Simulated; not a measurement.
# K4Ru: what a guessed cell relaxes into

Aim: relax a trial structure of K4Ru and see where it ends.

Program: an electronic-structure code. Level of theory: DFT PBE, scalar-relativistic, plane waves, PAW. These are calculated values, not measurements.

### Step 1. The system as given

It takes space group Pm-3m (No. 221, cubic). The conventional cell has a = 5.670 Å, b = 5.670 Å, c = 5.670 Å, α = 90.00°, β = 90.00°, γ = 90.00°. K (site symmetry 4/mmm) is surrounded by 2 Ru at 2.84 Å. K (site symmetry m-3m) has 12 K at 4.01 Å as nearest neighbours. Ru (site symmetry m-3m) is surrounded by 6 K at 2.84 Å.

As a file:

```
K Ru
1.0
     5.67002    0.00000    0.00000
     0.00000    5.67002    0.00000
     0.00000    0.00000    5.67002
K Ru
4 1
Direct
  0.50000 0.00000 0.00000
  0.00000 0.50000 0.00000
  0.00000 0.00000 0.50000
  0.50000 0.50000 0.50000
  0.00000 0.00000 0.00000
```

Recipe of the guess: random cell by space group and Wyckoff sites (Pm-3m, No. 221). The dimensions are guesses.

### Step 2. The guess as it stands, on a coarse mesh

File input.yaml:

```yaml
crystal:
  lattice:
    - [5.67002495, 0.0, 0.0]
    - [0.0, 5.67002495, 0.0]
    - [0.0, 0.0, 5.67002495]
  atoms:
    - { symbol: K, position: [0.5, 0.0, 0.0] }
    - { symbol: K, position: [0.0, 0.5, 0.0] }
    - { symbol: K, position: [0.0, 0.0, 0.5] }
    - { symbol: K, position: [0.5, 0.5, 0.5] }
    - { symbol: Ru, position: [0.0, 0.0, 0.0] }
basis:
  ecutwfc: 420
kpoints:
  mp_grid: { grid: [4, 4, 4] }
hamiltonian:
  xc: pbe
scf:
  occupations: { method: gaussian, width: 0.1 }
  lower_state_search: "off"
output:
  forces: true
  stress: true
  eigenvalues: true
```

Launch:

```sh
$ dft run input.yaml --threads 1 --pin off --max-ram 2048MiB --backend cpu --events-out ev --progress --plain --runs-dir out
```

Output, cut to the lines that bear on the results:

```text
[...]
SCF converged after 8 iterations
Free energy (F): -12024.568255 eV
[...]
E sigma→0 (E₀):  -12024.548919 eV
Entropy (-TS):   -0.038671 eV (-7.734 meV/atom)
Fermi energy:    5.675617 eV
[...]
--- Forces (eV/Å), atoms counted from 1 ---
  atom   1  K      0.00000000    -0.00000000     0.00000000
  atom   2  K      0.00000000     0.00000000     0.00000000
  atom   3  K      0.00000000     0.00000000     0.00000000
  atom   4  K      0.00000000     0.00000000     0.00000000
  atom   5  Ru    -0.00000000     0.00000000     0.00000000
[...]
--- Stress (GPa, compression-positive) ---
        3.968530      -0.000000       0.000000
       -0.000000       3.968530       0.000000
        0.000000       0.000000       3.968530
  P = ⅓ Tr σ = 3.9685 GPa (39.685 kbar)
--- Band table (eV; the first three rows and the last of 10) ---
[...]
```

Run time: 5.9 s. Hardware: 1 thread of Arm Neoverse N1, shared host; peak memory 0.38 GiB.

From the probe: pressure 4.0 GPa, largest force 0.00 eV/Å, gap on this mesh none (metal). A guess like this is first relaxed loosely on the coarse mesh.

### Step 3. Rough relaxation on the coarse mesh

input.yaml: that of step 2 with these lines changed.

```diff
@@ -24 +24,6 @@
   eigenvalues: true
+relax:
+  adjacent_minimum: "off"
+  f_tol: 0.04
+  max_steps: 70
+  cell: { stress_tol: 0.4 }
```

Launch:

```sh
$ dft run input.yaml --threads 1 --pin off --max-ram 2048MiB --backend cpu --events-out ev --progress --plain --runs-dir out
```

Output:

```text
Warning: RAYON_NUM_THREADS=1 ignored (pool sized by the plan → 1); use --threads N
Engine: dft, aarch64-unknown-linux-gnu
Pseudopotentials: kind: paw
Pseudopotential: K, paw, valence charge 9, recommended cutoff 420 eV (normal), K.paw
Pseudopotential: Ru, paw, valence charge 16, recommended cutoff 420 eV (normal), Ru.paw
Functional definition: PBE
  parameter kappa = 0.804
  parameter beta = 0.06672455060314922
  exchange = pbe_x(kappa = kappa, mu = beta*pi^2/3)
  correlation = pbe_c(beta = beta)
Crystal: 5 atoms, lattice volume = 182.287 Å³
Basis set: ecut = 420 eV, 3575 PW (Γ), exchange–correlation on 80×80×80 points (8 copies of the dense FFT grid, shifted against one another)
Bands: 32, of which v1, the nominal top of the filled ones, is band 26 counted from 1 (25 counted from 0)
Symmetry: 48 space group operations
Space group: Pm-3m (ITA 221), of the structure as read, at distance tolerance 5.7e-5 Å
k-points: 10 of 64
Non-local potential: K, projectors of the file, l = 0: 3, l = 1: 2, l = 2: 2
Non-local potential: Ru, projectors of the file, l = 0: 3, l = 1: 2, l = 2: 2, l = 3: 1
PAW form: soft (Blöchl's): semilocal exchange-correlation on the pseudo side does not see the compensation charge
PAW one-centre angular grid: K, 110 points (default); XC on 64 Gauss nodes
PAW one-centre angular grid: Ru, 590 points (default); XC on 64 Gauss nodes
Initial density: superposition of atomic densities (neutral atoms: chi_scale 0, normalization atom), corrected by the library's trained network
Initial wavefunctions: pseudopotential atomic-orbital guess
Functional: x = pbe(κ = 0.804, μ = 0.2195149727645171), c = pbe(β = 0.06672455060314922)
SCF iter   1: F=—  HF=-12024.568926 eV  |F-HF|=—  |Δ(HF+E_count)|=         —  Δρ=2.77e-3  dr2=3.47e-2  ethr=1.77e-3  ⟨swp⟩=7.0  Hψ=1347  notcnv=0
preconditioner: auto → Kerker (q_TF=auto, 2.214 Å⁻¹)  [metal: Δε(μ)=0.032 eV  Ē_g=11.751 eV  σ=0.100 eV  W_gap=0.18  n_scr=26 (ndim 8)  ℏωp=16.5 eV  f_vac=0.000  D(μ)=7.62/eV (n_scr^D=80)]
SCF iter   2: F=—  HF=-12024.569442 eV  |F-HF|=—  |Δ(HF+E_count)|=   5.15e-4  Δρ=1.82e-3  dr2=1.85e-2  ethr=6.67e-5  ⟨swp⟩=1.2  Hψ=403  notcnv=0
SCF iter   3: F=—  HF=-12024.568264 eV  |F-HF|=—  |Δ(HF+E_count)|=   1.18e-3  Δρ=9.42e-4  dr2=2.50e-3  ethr=3.55e-5  ⟨swp⟩=2.0  Hψ=332  notcnv=0
SCF iter   4: F=—  HF=-12024.568192 eV  |F-HF|=—  |Δ(HF+E_count)|=   7.19e-5  Δρ=2.52e-4  dr2=1.88e-4  ethr=4.80e-6  ⟨swp⟩=1.0  Hψ=313  notcnv=0
SCF iter   5: F=—  HF=-12024.568199 eV  |F-HF|=—  |Δ(HF+E_count)|=   6.87e-6  Δρ=6.37e-5  dr2=1.80e-5  ethr=3.61e-7  ⟨swp⟩=1.6  Hψ=319  notcnv=0
SCF iter   6: F=—  HF=-12024.568255 eV  |F-HF|=—  |Δ(HF+E_count)|=   5.58e-5  Δρ=1.25e-5  dr2=1.36e-6  ethr=3.46e-8  ⟨swp⟩=1.9  Hψ=453  notcnv=0
SCF iter   7: F=—  HF=-12024.568255 eV  |F-HF|=—  |Δ(HF+E_count)|=   3.53e-7  Δρ=5.21e-6  dr2=1.42e-7  ethr=2.61e-9  ⟨swp⟩=1.8  Hψ=340  notcnv=0
SCF iter   8: F=-12024.568255 eV  HF=-12024.568255 eV  |F-HF|=1.60e-8  |Δ(HF+E_count)|=   3.93e-8  Δρ=2.58e-6  dr2=2.74e-8  ethr=1.92e-10  ⟨swp⟩=7.2  Hψ=1068  notcnv=0
SCF 1 converged in 8 iterations: F = -12024.568255 eV  dr2 = 2.74e-8
relax step   1: F+E_penalty+E_count = -12024.56825450 eV  Δ(F+E_penalty+E_count) = +0.000e0 eV  max|allowed force component| = 2.426e-29 eV/Å  Δτ_max = 0.0000 Å  P = +3.969 GPa  Ω = 182.287 Å³  (8 SCF iters, dr2 threshold 1.00e-7 eV, accepted)
Crystal: 5 atoms, lattice volume = 201.583 Å³
Basis set: ecut = 420 eV, 3887 PW (Γ), exchange–correlation on 80×80×80 points (8 copies of the dense FFT grid, shifted against one another)
Initial density: handed on by an earlier stage of this run
Initial wavefunctions: those handed on with the density
iter 1 solved again at ethr=1.97e-4 eV; its pass at ethr=3.10e-3 eV (dr2=1.02e-1 eV) is discarded
SCF iter   1: F=—  HF=-12024.943515 eV  |F-HF|=—  |Δ(HF+E_count)|=         —  Δρ=5.27e-3  dr2=1.18e-1  ethr=1.97e-4  ⟨swp⟩=2.0  Hψ=1541  notcnv=0
eigensolver tolerance schedule calibrated: the retry pair's looser diagonalisation under-reported the residual by θ = 0.14 (0.11/decade); ethr = c·dr2/N_el runs at the constant in force after the calibration composes with the one it found (an armed cap, an earlier calibration), c = 7.8e-2
preconditioner: auto → Kerker (q_TF=auto, 2.177 Å⁻¹)  [metal: Δε(μ)=0.023 eV  Ē_g=2.233 eV  σ=0.100 eV  W_gap=0.13  n_scr=32 (ndim 8)  ℏωp=9.1 eV  f_vac=0.000  D(μ)=8.44/eV (n_scr^D=80)]
SCF iter   2: F=—  HF=-12024.937682 eV  |F-HF|=—  |Δ(HF+E_count)|=   5.83e-3  Δρ=2.44e-3  dr2=2.19e-2  ethr=1.76e-4  ⟨swp⟩=1.0  Hψ=320  notcnv=0
SCF iter   3: F=—  HF=-12024.936487 eV  |F-HF|=—  |Δ(HF+E_count)|=   1.20e-3  Δρ=4.75e-4  dr2=9.17e-4  ethr=3.27e-5  ⟨swp⟩=2.0  Hψ=350  notcnv=0
SCF iter   4: F=—  HF=-12024.936477 eV  |F-HF|=—  |Δ(HF+E_count)|=   1.05e-5  Δρ=1.63e-4  dr2=1.64e-4  ethr=1.37e-6  ⟨swp⟩=1.4  Hψ=325  notcnv=0
SCF iter   5: F=—  HF=-12024.936359 eV  |F-HF|=—  |Δ(HF+E_count)|=   1.18e-4  Δρ=1.48e-4  dr2=9.46e-5  ethr=2.44e-7  ⟨swp⟩=2.0  Hψ=384  notcnv=0
SCF iter   6: F=—  HF=-12024.936354 eV  |F-HF|=—  |Δ(HF+E_count)|=   4.83e-6  Δρ=1.77e-5  dr2=1.60e-6  ethr=1.41e-7  ⟨swp⟩=1.9  Hψ=339  notcnv=0
SCF iter   7: F=—  HF=-12024.936354 eV  |F-HF|=—  |Δ(HF+E_count)|=   1.40e-7  Δρ=1.12e-5  dr2=6.12e-7  ethr=7.45e-10  ⟨swp⟩=6.3  Hψ=1288  notcnv=0
SCF iter   8: F=-12024.936354 eV  HF=-12024.936354 eV  |F-HF|=1.49e-8  |Δ(HF+E_count)|=   5.42e-8  Δρ=2.26e-6  dr2=2.82e-8  ethr=7.45e-10  ⟨swp⟩=3.9  Hψ=915  notcnv=0
SCF 2 converged in 8 iterations: F = -12024.936354 eV  dr2 = 2.82e-8
relax step   2: F+E_penalty+E_count = -12024.93635369 eV  Δ(F+E_penalty+E_count) = -3.681e-1 eV  max|allowed force component| = 7.908e-30 eV/Å  Δτ_max = 0.0000 Å  P = +2.276 GPa  Ω = 201.583 Å³  energy of the carried Pulay correction = -6.676e-4 eV  (8 SCF iters, dr2 threshold 5.00e-7 eV, accepted)
Crystal: 5 atoms, lattice volume = 231.457 Å³
Basis set: ecut = 420 eV, 4553 PW (Γ), exchange–correlation on 80×80×80 points (8 copies of the dense FFT grid, shifted against one another)
iter 1 solved again at ethr=9.67e-4 eV; its pass at ethr=3.10e-3 eV (dr2=5.03e-1 eV) is discarded
SCF iter   1: F=—  HF=-12025.227363 eV  |F-HF|=—  |Δ(HF+E_count)|=         —  Δρ=1.01e-2  dr2=5.55e-1  ethr=9.67e-4  ⟨swp⟩=1.0  Hψ=1571  notcnv=0
eigensolver tolerance schedule calibrated: the retry pair's looser diagonalisation under-reported the residual by θ = 0.09 (0.19/decade); ethr = c·dr2/N_el runs at the constant in force after the calibration composes with the one it found (an armed cap, an earlier calibration), c = 2.9e-2
preconditioner: auto → Kerker (q_TF=auto, 2.127 Å⁻¹)  [metal: Δε(μ)=0.015 eV  Ē_g=2.081 eV  σ=0.100 eV  W_gap=0.08  n_scr=32 (ndim 8)  ℏωp=8.5 eV  f_vac=0.000  D(μ)=8.70/eV (n_scr^D=80)]
SCF iter   2: F=—  HF=-12025.197426 eV  |F-HF|=—  |Δ(HF+E_count)|=   2.99e-2  Δρ=3.43e-3  dr2=5.82e-2  ethr=3.07e-4  ⟨swp⟩=2.0  Hψ=347  notcnv=0
SCF iter   3: F=—  HF=-12025.194831 eV  |F-HF|=—  |Δ(HF+E_count)|=   2.59e-3  Δρ=1.17e-3  dr2=5.57e-3  ethr=3.22e-5  ⟨swp⟩=2.0  Hψ=369  notcnv=0
SCF iter   4: F=—  HF=-12025.194710 eV  |F-HF|=—  |Δ(HF+E_count)|=   1.21e-4  Δρ=6.99e-4  dr2=2.29e-3  ethr=3.08e-6  ⟨swp⟩=2.0  Hψ=369  notcnv=0
SCF iter   5: F=—  HF=-12025.194539 eV  |F-HF|=—  |Δ(HF+E_count)|=   1.71e-4  Δρ=2.00e-4  dr2=2.30e-4  ethr=1.27e-6  ⟨swp⟩=2.0  Hψ=364  notcnv=0
SCF iter   6: F=—  HF=-12025.194118 eV  |F-HF|=—  |Δ(HF+E_count)|=   4.21e-4  Δρ=2.39e-4  dr2=3.61e-4  ethr=1.27e-7  ⟨swp⟩=2.8  Hψ=585  notcnv=0
SCF iter   7: F=—  HF=-12025.194097 eV  |F-HF|=—  |Δ(HF+E_count)|=   2.10e-5  Δρ=2.66e-5  dr2=5.47e-6  ethr=1.27e-7  ⟨swp⟩=2.0  Hψ=360  notcnv=0
SCF iter   8: F=—  HF=-12025.194096 eV  |F-HF|=—  |Δ(HF+E_count)|=   1.34e-6  Δρ=2.84e-5  dr2=4.31e-6  ethr=3.02e-9  ⟨swp⟩=2.0  Hψ=505  notcnv=0
SCF iter   9: F=-12025.194095 eV  HF=-12025.194095 eV  |F-HF|=2.44e-7  |Δ(HF+E_count)|=   4.19e-7  Δρ=7.41e-6  dr2=2.83e-7  ethr=2.76e-10  ⟨swp⟩=3.1  Hψ=1160  notcnv=0
SCF 3 converged in 9 iterations: F = -12025.194095 eV  dr2 = 2.83e-7
relax step   3: F+E_penalty+E_count = -12025.19409522 eV  Δ(F+E_penalty+E_count) = -2.577e-1 eV  max|allowed force component| = 6.916e-30 eV/Å  Δτ_max = 0.0000 Å  P = +0.638 GPa  Ω = 231.457 Å³  energy of the carried Pulay correction = -1.579e-3 eV  (9 SCF iters, dr2 threshold 5.00e-7 eV, accepted)
Crystal: 5 atoms, lattice volume = 245.605 Å³
Basis set: ecut = 420 eV, 4801 PW (Γ), exchange–correlation on 80×80×80 points (8 copies of the dense FFT grid, shifted against one another)
iter 1 solved again at ethr=3.55e-4 eV; its pass at ethr=3.10e-3 eV (dr2=1.84e-1 eV) is discarded
SCF iter   1: F=—  HF=-12025.234989 eV  |F-HF|=—  |Δ(HF+E_count)|=         —  Δρ=5.67e-3  dr2=1.97e-1  ethr=3.55e-4  ⟨swp⟩=1.0  Hψ=1513  notcnv=0
preconditioner: auto → Kerker (q_TF=auto, 2.106 Å⁻¹)  [metal: Δε(μ)=0.003 eV  Ē_g=1.943 eV  σ=0.100 eV  W_gap=0.02  n_scr=32 (ndim 8)  ℏωp=8.2 eV  f_vac=0.000  D(μ)=9.61/eV (n_scr^D=80)]
SCF iter   2: F=—  HF=-12025.227072 eV  |F-HF|=—  |Δ(HF+E_count)|=   7.92e-3  Δρ=2.44e-3  dr2=3.71e-2  ethr=3.55e-4  ⟨swp⟩=1.0  Hψ=320  notcnv=0
SCF iter   3: F=—  HF=-12025.225447 eV  |F-HF|=—  |Δ(HF+E_count)|=   1.63e-3  Δρ=4.81e-4  dr2=7.65e-4  ethr=7.14e-5  ⟨swp⟩=1.6  Hψ=329  notcnv=0
SCF iter   4: F=—  HF=-12025.225493 eV  |F-HF|=—  |Δ(HF+E_count)|=   4.57e-5  Δρ=1.08e-4  dr2=1.10e-4  ethr=1.47e-6  ⟨swp⟩=1.8  Hψ=343  notcnv=0
SCF iter   5: F=—  HF=-12025.225136 eV  |F-HF|=—  |Δ(HF+E_count)|=   3.56e-4  Δρ=4.28e-5  dr2=2.07e-5  ethr=2.12e-7  ⟨swp⟩=2.0  Hψ=383  notcnv=0
SCF iter   6: F=—  HF=-12025.225133 eV  |F-HF|=—  |Δ(HF+E_count)|=   2.94e-6  Δρ=3.20e-5  dr2=6.31e-6  ethr=3.99e-8  ⟨swp⟩=2.0  Hψ=371  notcnv=0
SCF iter   7: F=—  HF=-12025.225133 eV  |F-HF|=—  |Δ(HF+E_count)|=   1.93e-7  Δρ=2.26e-5  dr2=3.58e-6  ethr=1.21e-8  ⟨swp⟩=1.9  Hψ=350  notcnv=0
SCF iter   8: F=—  HF=-12025.225133 eV  |F-HF|=—  |Δ(HF+E_count)|=   1.12e-7  Δρ=9.82e-6  dr2=6.77e-7  ethr=6.89e-9  ⟨swp⟩=1.0  Hψ=320  notcnv=0
SCF iter   9: F=-12025.225133 eV  HF=-12025.225133 eV  |F-HF|=6.44e-10  |Δ(HF+E_count)|=   2.40e-8  Δρ=7.79e-7  dr2=3.91e-9  ethr=9.62e-10  ⟨swp⟩=3.8  Hψ=925  notcnv=0
SCF 4 converged in 9 iterations: F = -12025.225133 eV  dr2 = 3.91e-9
relax step   4: F+E_penalty+E_count = -12025.22513292 eV  Δ(F+E_penalty+E_count) = -3.104e-2 eV  max|allowed force component| = 8.908e-30 eV/Å  Δτ_max = 0.0000 Å  P = +0.087 GPa  Ω = 245.605 Å³  energy of the carried Pulay correction = -1.967e-3 eV  (9 SCF iters, dr2 threshold 5.00e-7 eV, accepted)
Basis set: ecut = 420 eV, 4801 PW (Γ), exchange–correlation on 90×90×90 points (8 copies of the dense FFT grid, shifted against one another)
Initial wavefunctions: pseudopotential atomic-orbital guess (no wavefunctions were taken with the density)
iter 1 solved again at ethr=3.87e-6 eV; its pass at ethr=3.10e-3 eV (dr2=2.01e-3 eV) is discarded
SCF iter   1: F=—  HF=-12025.234306 eV  |F-HF|=—  |Δ(HF+E_count)|=         —  Δρ=6.84e-4  dr2=4.40e-4  ethr=3.87e-6  ⟨swp⟩=2.4  Hψ=2005  notcnv=0
preconditioner: auto → Kerker (q_TF=auto, 2.106 Å⁻¹)  [metal: Δε(μ)=0.032 eV  Ē_g=1.901 eV  σ=0.100 eV  W_gap=0.18  n_scr=32 (ndim 8)  ℏωp=8.2 eV  f_vac=0.000  D(μ)=9.79/eV (n_scr^D=80)]
SCF iter   2: F=—  HF=-12025.239323 eV  |F-HF|=—  |Δ(HF+E_count)|=   5.02e-3  Δρ=3.13e-4  dr2=2.77e-5  ethr=8.46e-7  ⟨swp⟩=2.0  Hψ=342  notcnv=0
SCF iter   3: F=—  HF=-12025.240823 eV  |F-HF|=—  |Δ(HF+E_count)|=   1.50e-3  Δρ=1.38e-4  dr2=2.41e-5  ethr=5.34e-8  ⟨swp⟩=2.0  Hψ=369  notcnv=0
SCF iter   4: F=—  HF=-12025.241071 eV  |F-HF|=—  |Δ(HF+E_count)|=   2.48e-4  Δρ=1.90e-5  dr2=6.21e-7  ethr=4.63e-8  ⟨swp⟩=2.0  Hψ=371  notcnv=0
SCF iter   5: F=—  HF=-12025.240994 eV  |F-HF|=—  |Δ(HF+E_count)|=   7.72e-5  Δρ=3.83e-6  dr2=2.49e-8  ethr=1.19e-9  ⟨swp⟩=2.0  Hψ=587  notcnv=0
SCF iter   6: F=—  HF=-12025.240994 eV  |F-HF|=—  |Δ(HF+E_count)|=   8.26e-8  Δρ=1.34e-6  dr2=1.02e-8  ethr=6.15e-12  ⟨swp⟩=5.7  Hψ=1298  notcnv=0
SCF iter   7: F=-12025.240994 eV  HF=-12025.240994 eV  |F-HF|=6.82e-10  |Δ(HF+E_count)|=  4.55e-10  Δρ=4.01e-7  dr2=1.26e-9  ethr=6.15e-12  ⟨swp⟩=2.9  Hψ=1019  notcnv=0
SCF 5 converged in 7 iterations: F = -12025.240994 eV  dr2 = 1.26e-9
relax step   5: F+E_penalty+E_count = -12025.24099390 eV  Δ(F+E_penalty+E_count) = -1.586e-2 eV  max|allowed force component| = 7.566e-30 eV/Å  Δτ_max = 0.0000 Å  P = +0.242 GPa  Ω = 245.605 Å³  stress off target by 2.42e-1 GPa  SCF on the basis re-selected at this cell (its energy is not comparable with the rows above)  (7 SCF iters)
basis re-selected at this cell: Δ(F+E_penalty+E_count) = -1.586e-2 eV, ΔP = +0.155 GPa vs the last step (what re-selecting the basis moved, of the pressure what is left beyond the Pulay correction that the steps carried, after the strain that the cell walked since its last selection, with what the two solves' SCF thresholds leave and, on support functions, any second-order correction that the steps lacked; it is no measure of the basis error at this ecutwfc). The dense FFT grid was sized anew with the basis: this SCF ran on 45×45×45 points, the steps before it on 40×40×40, so part of this shift can come from that change (see relax.cell in the input reference). This SCF's stress stands 2.42e-1 GPa from its target on what of the cell is left free (relax.cell.stress_tol is 4.00e-1 GPa) and its largest allowed force component is 7.57e-30 eV/Å (relax.f_tol is 4.00e-2 eV/Å): within both
SCF converged after 7 iterations
Free energy (F): -12025.240994 eV
Harris-Foulkes:  -12025.240994 eV  (|F-HF|=6.82e-10)
Internal energy: -12025.192102 eV  (E = F + TS)
E sigma→0 (E₀):  -12025.216548 eV
Entropy (-TS):   -0.048892 eV (-9.778 meV/atom)
Fermi energy:    3.452994 eV
--- Per-component energies (eV) ---
  E_band       = -818.875803
  E_kinetic    = 1532.794850
  E_local      = -5958.694692  (includes V_loc(G=0)·N_el)
  E_nonlocal   = 402.214382
  E_hartree    = 2218.993093
  E_xc         = -725.346164
  E_vxc        = -890.764090  (∫ρ·V_xc dr)
  E_paw        = -6591.429007  (= ΣΔE_a)
  E_vpaw       = -342.409941  (= ΣTr[D̂ρ^β])
  E_aug_tail   = -0.000190  (compensation charges beyond the density's cutoff)
  E_ewald      = -2903.724375
  E_smearing   = -0.048892  (= −TS)
  E_closure    = -0.000000  (closes the sum)
  Σ components = -12025.240994   (vs F -12025.240994, Δ=0.00e0)
--- Forces (eV/Å), atoms counted from 1 ---
  atom   1  K     -0.00000000    -0.00000000     0.00000000
  atom   2  K      0.00000000    -0.00000000     0.00000000
  atom   3  K      0.00000000    -0.00000000    -0.00000000
  atom   4  K     -0.00000000     0.00000000    -0.00000000
  atom   5  Ru    -0.00000000    -0.00000000    -0.00000000
  max |Σ_I F_I| component: 1.48e-29 eV/Å
--- Stress (GPa, compression-positive) ---
        0.241906       0.000000      -0.000000
        0.000000       0.241906      -0.000000
       -0.000000      -0.000000       0.241906
  P = ⅓ Tr σ = 0.2419 GPa (2.419 kbar)
--- Band table (eV; the first three rows and the last of 10) ---
  k-point 0: bands = ["-67.2101", "-37.2921", "-37.2921", "-37.2921", "-28.9145", "-27.5196", "-27.5102", "-27.5102", "-12.3959", "-12.3959", "-12.3959", "-11.0927", "-11.0927", "-11.0927", "-11.0599", "-11.0599", "-11.0599", "-10.9630", "-10.9630", "-10.9630", "1.0753", "3.0365", "3.0365", "3.0702", "3.0702", "3.0702", "3.8334", "4.8656", "4.8656", "5.3345", "5.3345", "5.3345"]
  k-point 1: bands = ["-67.2101", "-37.2922", "-37.2921", "-37.2921", "-28.9145", "-27.5183", "-27.5110", "-27.5102", "-12.3960", "-12.3956", "-12.3956", "-11.0870", "-11.0870", "-11.0868", "-11.0625", "-11.0625", "-11.0606", "-10.9815", "-10.9669", "-10.9669", "1.3521", "3.0335", "3.0553", "3.0825", "3.1032", "3.1032", "3.5397", "4.5357", "5.0334", "5.4022", "5.4022", "6.2531"]
  k-point 2: bands = ["-67.2101", "-37.2922", "-37.2921", "-37.2921", "-28.9145", "-27.5165", "-27.5123", "-27.5102", "-12.3961", "-12.3953", "-12.3953", "-11.0786", "-11.0786", "-11.0776", "-11.0677", "-11.0677", "-11.0614", "-11.0032", "-10.9710", "-10.9710", "1.8829", "2.4786", "3.0732", "3.0950", "3.1369", "3.1369", "3.4549", "4.7840", "5.2563", "5.5036", "5.5036", "6.2592"]
  k-point 9: bands = ["-67.2101", "-37.2922", "-37.2922", "-37.2922", "-28.9144", "-27.5123", "-27.5123", "-27.5123", "-12.3976", "-12.3976", "-12.3976", "-11.1075", "-11.1075", "-11.1075", "-11.0858", "-11.0295", "-11.0295", "-11.0295", "-10.9607", "-10.9607", "3.1477", "3.1477", "3.1477", "3.4040", "3.5189", "3.5189", "4.0401", "4.0401", "4.0401", "4.0935", "4.9343", "4.9343"]
--- Relaxed structure (4 steps of the walk, 4 accepted, 1 SCFs on fresh bases) ---
  F+E_penalty+E_count = -12025.24099390 eV   max|allowed force component| = 7.566e-30 eV/Å   (the final SCF, on the basis selected at the relaxed cell)
  cell:  # Å, volume = 245.6052 Å³
    - [6.262472955191646, -2.0864241064195056e-33, -1.79753461476142e-33]
    - [-3.113586743426031e-33, 6.262472955191645, 0.0]
    - [-2.311115933264683e-33, -2.5679065925163143e-34, 6.262472955191645]
  atoms:
    - { symbol: K, position: [0.5, -9.90700344447993e-37, 1.8398720682916175e-36] }
    - { symbol: K, position: [-7.359488272806224e-36, 0.5, 1.486050516673913e-36] }
    - { symbol: K, position: [-4.528915859988077e-36, -6.3687879297186575e-37, 0.5] }
    - { symbol: K, position: [0.5, 0.5, 0.5] }
    - { symbol: Ru, position: [3.9628013782687304e-36, -6.368787929178044e-37, 2.9013367231293187e-36] }
```

Wall time 35 s (1 thread of Arm Neoverse N1, shared host); peak memory 0.45 GiB.

The steps of the relaxation:

| step | E - E(step 1) (eV/cell) | largest force component (eV/Å) | pressure (GPa) | volume (Å³) |
| --- | --- | --- | --- | --- |
| 1 | 0.0000 | 0.0000 | 3.97 | 182.29 |
| 2 | -0.3681 | 0.0000 | 2.28 | 201.58 |
| 3 | -0.6258 | 0.0000 | 0.64 | 231.46 |
| 4 | -0.6569 | 0.0000 | 0.09 | 245.61 |
| 5 | -0.6727 | 0.0000 | 0.24 | 245.61 |

Step 1 is the start. Step 5 repeats the geometry before it on a plane-wave basis chosen anew for that cell, so its energy need not be comparable with the rows above.

|  | before | after | change |
| --- | --- | --- | --- |
| a (Å) | 5.670 | 6.262 | +10.4 % |
| b (Å) | 5.670 | 6.262 | +10.4 % |
| c (Å) | 5.670 | 6.262 | +10.4 % |
| volume (Å³/atom) | 36.46 | 49.12 | +34.7 % |
| shortest distance (Å) | 2.835 | 3.131 | +10.4 % |
| space group (0.01 Å) | Pm-3m | Pm-3m | same |

Forces and stress were held to the start's 48 operations: a distortion of lower symmetry was not tested.

[end of part 1 of 2]
